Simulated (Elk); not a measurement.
# ScZn: the cost of one run

Computed with Elk 11.2.3 (patched build) (DFT PBEsol, all-electron APW+lo, scalar-relativistic unless said, unless a step's input says otherwise).

### 1 The starting structure

The structure is cubic, space group Pm-3m (No. 221). Conventional cell: a = 3.350 Å, b = 3.350 Å, c = 3.350 Å, α = 90.00°, β = 90.00°, γ = 90.00°. Sc (site symmetry m-3m) is surrounded by 8 Zn at 2.90 Å. Zn (site symmetry m-3m) is surrounded by 8 Sc at 2.90 Å.

Coordinates:

```
CELL_PARAMETERS angstrom
3.35000 0.00000 0.00000
0.00000 3.35000 0.00000
0.00000 0.00000 3.35000
ATOMIC_POSITIONS crystal
Sc 0.00000 0.00000 0.00000
Zn 0.50000 0.50000 0.50000
```

Cartesian axes are those of the input's lattice vectors. The structure goes back to a database entry.

### 2 Reference run, ground state, Elk

Contents of elk.in:

```
tasks
  0

xctype
  22

rgkmax
  7.5

gmaxvr
  14.0

lmaxapw
  9

lmaxo
  7

lmaxi
  2

nrmtscf
  1.5

lradstp
  4

nempty
  5

epspot
  1e-06

epsengy
  0.0001

maxscl
  150

swidth
  0.001

sppath
  './'

avec
  6.33058251750 0.00000000000 0.00000000000
  0.00000000000 6.33058251750 0.00000000000
  0.00000000000 0.00000000000 6.33058251750

atoms
  2
  'Sc.in'
  1
  0.000000000000 0.000000000000 0.000000000000   0.000 0.000 0.000
  'Zn.in'
  1
  0.500000000000 0.500000000000 0.500000000000   0.000 0.000 0.000

ngridk
  8 8 8
```

The species files are Elk's own, with muffin-tin radii of Sc 2.4, Zn 2.4 bohr.

Started as:

```
$ OMP_NUM_THREADS=1 elk
```

What time and memory should one allow on 1 thread of Arm Neoverse V1, shared host?

About 10 s, with a peak of 0.06 GiB.
